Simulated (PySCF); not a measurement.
# C6H7ClO2: excited-state relaxation

Wanted: excited-state relaxation for C6H7ClO2 (`C=C/C(=C/C(=O)Cl)OC`).

Computed with PySCF 2.14.0 and routines of our own; the level stands in each step. Atoms count from 0.

## 1. The starting structure

16 atoms, charge 0, multiplicity 1; geometry from: GFN2-xTB.

## 2. Optimising the geometry at PBE0/def2-SV(P)

Job settings and geometry (Å):

```
{"job": {"xc": "PBE0", "basis": "def2-SV(P)", "grid": 1, "kind": "geom"}, "charge": 0, "multiplicity": 1}
C      2.249719     0.246118    -1.621250
C      1.358349    -0.606948    -1.129388
C      0.307269    -0.230604    -0.179560
C     -0.633040    -1.172052     0.134068
C     -1.629125    -1.160498     1.160704
O     -1.698113    -0.565187     2.194155
Cl    -2.917581    -2.357859     0.792171
O      0.399704     1.036615     0.212146
C     -0.666288     1.694207     0.864844
H      2.237023     1.287461    -1.349096
H      3.015431    -0.072587    -2.306645
H      1.376181    -1.649423    -1.409403
H     -0.605015    -2.080921    -0.447083
H     -0.403559     2.751188     0.856229
H     -0.794780     1.350100     1.892945
H     -1.603774     1.539334     0.323752
```

The run is started by

```console
> OMP_NUM_THREADS=1 python excited_run.py task.json out
```

One launch serves the whole session: the jobs run in the order shown.

The log of the run:

```text
step   0  E = -842.42242785  max force = 0.014744
step   1  E = -842.42457899  max force = 0.002045
step   2  E = -842.42438115  max force = 0.004582
step   3  E = -842.42459704  max force = 0.001654
step   4  E = -842.42464177  max force = 0.001288
step   5  E = -842.42467262  max force = 0.001105
step   6  E = -842.42470780  max force = 0.000834
step   7  E = -842.42473271  max force = 0.000559
step   8  E = -842.42475795  max force = 0.000854
step   9  E = -842.42476598  max force = 0.000373
optimisation converged
```

It took 57 s on 1 thread of Intel Xeon 6975P-C, shared host.

Step by step: (the energy doesn't fall at every step)

| step | energy from step 0 (eV) | largest force component (eV/Å) |
| --- | --- | --- |
| 0 | 0.0000 | 0.7582 |
| 1 | -0.0585 | 0.1052 |
| 2 | -0.0532 | 0.2356 |
| 3 | -0.0590 | 0.0851 |
| 4 | -0.0602 | 0.0662 |
| 5 | -0.0611 | 0.0568 |
| 6 | -0.0620 | 0.0429 |
| 7 | -0.0627 | 0.0287 |
| 8 | -0.0634 | 0.0439 |
| 9 | -0.0636 | 0.0192 |

Distances of close pairs at the start and the end, largest changes first:

| bond | before (Å) | after (Å) | change (Å) |
| --- | --- | --- | --- |
| C3–C4 | 1.430 | 1.450 | +0.020 |
| C0–H10 | 1.076 | 1.095 | +0.019 |
| C0–H9 | 1.076 | 1.095 | +0.018 |
| C1–H11 | 1.080 | 1.094 | +0.015 |
| C3–H12 | 1.079 | 1.091 | +0.012 |
| C8–H13 | 1.089 | 1.100 | +0.011 |
| C0–C1 | 1.328 | 1.339 | +0.011 |
| C8–H15 | 1.093 | 1.104 | +0.011 |

The end geometry stands in the next job.

| at the end point | value |
| --- | --- |
| point group (found at 0.08 Å tolerance) | C1 |
| rotational constants (GHz, main isotopes) | 2.538, 0.755, 0.602 |
| dipole moment (D) | 3.88 |

## 3. Excited-state relaxation: TDDFT PBE0/def2-SV(P)

Job settings and geometry (Å):

```
{"job": {"kind": "xopt", "state": "S1", "method": "TDDFT", "freq": false, "xc": "PBE0", "basis": "def2-SV(P)", "grid": 1}, "charge": 0, "multiplicity": 1}
C      1.829044    -0.305787    -1.455770
C      0.859298    -1.153156    -1.088632
C     -0.205483    -0.816399    -0.134986
C     -1.165808    -1.763408     0.124613
C     -2.160200    -1.807104     1.179071
O     -2.266688    -1.156544     2.173135
Cl    -3.340789    -3.140564     0.875362
O     -0.092616     0.411932     0.342932
C     -1.178485     1.140579     0.882044
H      1.867822     0.713799    -1.059025
H      2.610970    -0.616341    -2.156593
H      0.832238    -2.171819    -1.488026
H     -1.120691    -2.657447    -0.498570
H     -0.878494     2.197878     0.831530
H     -1.386878     0.844452     1.919687
H     -2.085049     0.981055     0.271959
```

With the program's defaults for keys left out, this is: TDDFT PBE0/def2-SV(P) excited-state geometry optimisation, gas phase.

The log of the run:

```text
final grid: 65064 points
cycle   1  E = -842.2583628607  dE =  1.353e+00  |g| = 9.014e-01  |ddm| = 4.385e+00
cycle   2  E = -841.6875355436  dE =  5.708e-01  |g| = 1.925e+00  |ddm| = 2.708e+00
cycle   3  E = -842.4095727949  dE = -7.220e-01  |g| = 2.490e-01  |ddm| = 2.095e+00
cycle   4  E = -842.4230823179  dE = -1.351e-02  |g| = 8.836e-02  |ddm| = 3.879e-01
cycle   5  E = -842.4245787804  dE = -1.496e-03  |g| = 2.778e-02  |ddm| = 1.030e-01
cycle   6  E = -842.4247338252  dE = -1.550e-04  |g| = 1.156e-02  |ddm| = 3.944e-02
cycle   7  E = -842.4247645368  dE = -3.071e-05  |g| = 2.299e-03  |ddm| = 1.314e-02
cycle   8  E = -842.4247657820  dE = -1.245e-06  |g| = 8.215e-04  |ddm| = 3.228e-03
cycle   9  E = -842.4247659640  dE = -1.820e-07  |g| = 2.415e-04  |ddm| = 1.368e-03
cycle  10  E = -842.4247659770  dE = -1.302e-08  |g| = 9.240e-05  |ddm| = 3.928e-04
cycle  11  E = -842.4247659792  dE = -2.240e-09  |g| = 1.907e-05  |ddm| = 1.544e-04
cycle  12  E = -842.4247659793  dE = -7.776e-11  |g| = 1.029e-05  |ddm| = 2.914e-05
converged SCF energy = -842.4247659793

vertical S1 at the ground-state geometry: 4.3229 eV
step    E(state)/Eh    max force   excitation/eV  root
  0    -842.25456422   0.169455     4.5473      1
  1    -842.29107387   0.015070     3.0057      1
  2    -842.29141065   0.012711     2.4481      1
  3    -842.29390530   0.008089     2.5053      1
  4    -842.29437377   0.005084     2.6217      1
  5    -842.29414323   0.003252     2.4520      1
  6    -842.29490835   0.002034     2.4530      1
  7    -842.29499817   0.001488     2.5096      1
  8    -842.29504392   0.001916     2.4934      1
  9    -842.29511699   0.002100     2.4629      1
 10    -842.29516401   0.001103     2.4290      1
 11    -842.29517315   0.000785     2.4165      1
 12    -842.29520227   0.000511     2.4284      1
 13    -842.29521213   0.000354     2.4317      1
optimisation converged
vertical emission 2.4317 eV, adiabatic 3.5253 eV, Stokes shift 1.8912 eV, reorganisation 0.7976 (excited) and 1.0937 eV (ground)
in toluene: absorption 4.3951 eV (f = 0.2082, root 1), emission 2.6648 eV (f = 0.0012, root 1)
in dimethylsulfoxide: absorption 4.4466 eV (f = 0.4470, root 1), emission 2.9177 eV (f = 0.0026, root 1)
```

Run time: 3.8 min. Hardware: 1 thread of Intel Xeon 6975P-C, shared host; peak memory 1 GiB.

In short:

| quantity | value |
| --- | --- |
| vertical absorption, S1 | 4.32 eV |
| adiabatic energy, S1 | 3.53 eV |
| vertical emission, S1 | 2.43 eV |
| Stokes shift, S1 | 1.89 eV |
| geometry moved (RMSD), S1 | 0.237 Å |

Bonds of the start that changed most:

| bond | start (Å) | end (Å) |
| --- | --- | --- |
| C3–C4 | 1.450 | 1.354 |
| C4–O5 | 1.193 | 1.259 |
| C2–C3 | 1.373 | 1.435 |
| C1–C2 | 1.468 | 1.417 |
| C0–C1 | 1.339 | 1.365 |
| C2–O7 | 1.323 | 1.343 |

## 4. Excited-state relaxation: UKS PBE0/def2-SV(P)

The job, as its differences from that of step 3:

```diff
@@ -1,2 +1,2 @@
-{"job": {"kind": "xopt", "state": "S1", "method": "TDDFT", "freq": false, "xc": "PBE0", "basis": "def2-SV(P)", "grid": 1}, "charge": 0, "multiplicity": 1}
+{"job": {"kind": "xopt", "state": "T1", "method": "UKS", "freq": false, "xc": "PBE0", "basis": "def2-SV(P)", "grid": 1}, "charge": 0, "multiplicity": 1}
 C      1.829044    -0.305787    -1.455770
```

With the program's defaults for keys left out, this is: UKS PBE0/def2-SV(P) excited-state geometry optimisation, gas phase.

The log of the run:

```text
final grid: 65064 points
cycle   1  E = -842.2583628607  dE =  1.353e+00  |g| = 9.014e-01  |ddm| = 4.385e+00
cycle   2  E = -841.6875355436  dE =  5.708e-01  |g| = 1.925e+00  |ddm| = 2.708e+00
cycle   3  E = -842.4095727949  dE = -7.220e-01  |g| = 2.490e-01  |ddm| = 2.095e+00
cycle   4  E = -842.4230823179  dE = -1.351e-02  |g| = 8.836e-02  |ddm| = 3.879e-01
cycle   5  E = -842.4245787804  dE = -1.496e-03  |g| = 2.778e-02  |ddm| = 1.030e-01
cycle   6  E = -842.4247338252  dE = -1.550e-04  |g| = 1.156e-02  |ddm| = 3.944e-02
cycle   7  E = -842.4247645368  dE = -3.071e-05  |g| = 2.299e-03  |ddm| = 1.314e-02
cycle   8  E = -842.4247657820  dE = -1.245e-06  |g| = 8.215e-04  |ddm| = 3.228e-03
cycle   9  E = -842.4247659640  dE = -1.820e-07  |g| = 2.415e-04  |ddm| = 1.368e-03
cycle  10  E = -842.4247659770  dE = -1.302e-08  |g| = 9.240e-05  |ddm| = 3.928e-04
cycle  11  E = -842.4247659792  dE = -2.240e-09  |g| = 1.907e-05  |ddm| = 1.544e-04
cycle  12  E = -842.4247659793  dE = -7.776e-11  |g| = 1.029e-05  |ddm| = 2.914e-05
converged SCF energy = -842.4247659793

vertical T1 at the ground-state geometry: 2.8372 eV
step    E(state)/Eh    max force   <S^2>
  0    -842.30807064   0.127847    2.0226
  1    -842.33769686   0.023481    2.0276
  2    -842.33576320   0.014785    2.0289
  3    -842.33864538   0.009398    2.0285
  4    -842.33995895   0.005154    2.0261
  5    -842.34181615   0.003636    2.0289
  6    -842.34277462   0.007640    2.0336
  7    -842.34356239   0.009339    2.0392
  8    -842.34452553   0.008852    2.0413
  9    -842.34616490   0.008309    2.0438
 10    -842.34680074   0.005827    2.0439
 11    -842.34720651   0.003535    2.0441
 12    -842.34744386   0.004877    2.0444
 13    -842.34761090   0.003559    2.0446
 14    -842.34773496   0.002321    2.0448
 15    -842.34786232   0.003458    2.0452
 16    -842.34795131   0.002046    2.0451
 17    -842.34798753   0.001091    2.0451
 18    -842.34801555   0.000670    2.0451
 19    -842.34802272   0.000366    2.0451
optimisation converged
vertical emission -0.1776 eV, adiabatic 2.0883 eV, Stokes shift 3.0148 eV, reorganisation 0.7490 (excited) and 2.2658 eV (ground)
```

Wall time 3.3 min (1 thread of Intel Xeon 6975P-C, shared host).

Key values:

| quantity | value |
| --- | --- |
| vertical gap at the ground-state geometry, T1 | 2.84 eV |
| adiabatic energy, T1 | 2.09 eV |
| vertical gap at the relaxed geometry, T1 | -0.18 eV |
| difference of the two gaps, T1 | 3.01 eV |
| geometry moved (RMSD), T1 | 0.699 Å |

Bonds of the start that changed most:

| bond | start (Å) | end (Å) |
| --- | --- | --- |
| C2–C3 | 1.373 | 1.473 |
| C1–C2 | 1.468 | 1.399 |
| C0–C1 | 1.339 | 1.378 |
| C2–O7 | 1.323 | 1.350 |
| C4–Cl6 | 1.807 | 1.789 |
| O7–C8 | 1.415 | 1.407 |

## 5. Summary of results

| quantity | value |
| --- | --- |
| point group | C1 |
| rotational constants (main isotopes) | 2.54, 0.76, 0.60 GHz |
| vertical absorption, S1 (step 3, TDDFT PBE0/def2-SV(P)) | 4.32 eV |
| adiabatic energy, S1 (step 3, TDDFT PBE0/def2-SV(P)) | 3.53 eV |
| vertical emission, S1 (step 3, TDDFT PBE0/def2-SV(P)) | 2.43 eV |
| Stokes shift, S1 (step 3, TDDFT PBE0/def2-SV(P)) | 1.89 eV |
| vertical gap at the ground-state geometry, T1 (step 4, UKS PBE0/def2-SV(P)) | 2.84 eV |
| adiabatic energy, T1 (step 4, UKS PBE0/def2-SV(P)) | 2.09 eV |
| vertical gap at the relaxed geometry, T1 (step 4, UKS PBE0/def2-SV(P)) | -0.18 eV |
| difference of the two gaps, T1 (step 4, UKS PBE0/def2-SV(P)) | 3.01 eV |

The optimisation took 9 steps and gained 0.064 eV; among the close pairs (by a distance rule), C3–C4 changed most, from 1.430 to 1.450 Å. Where no frequencies were run, the relaxed excited state may be a saddle. In step 3 (excited-state relaxation), among the bonds C3–C4 changes most, from 1.450 to 1.354 Å. In step 4 the harmonic model is doubtful. In step 4 the gap at the relaxed geometry is under 0.8 eV (below zero), where a single closed-shell reference fails, so that gap and differences built on it are unreliable. In step 4 (excited-state relaxation), among the bonds C2–C3 changes most, from 1.373 to 1.473 Å. The atoms move far more than that, so angles or torsions carry the main change. ΔSCF (UKS) and response values aren't on one footing and may follow different states, so their differences aren't method errors alone, and singlets and triplets from the two don't rank.
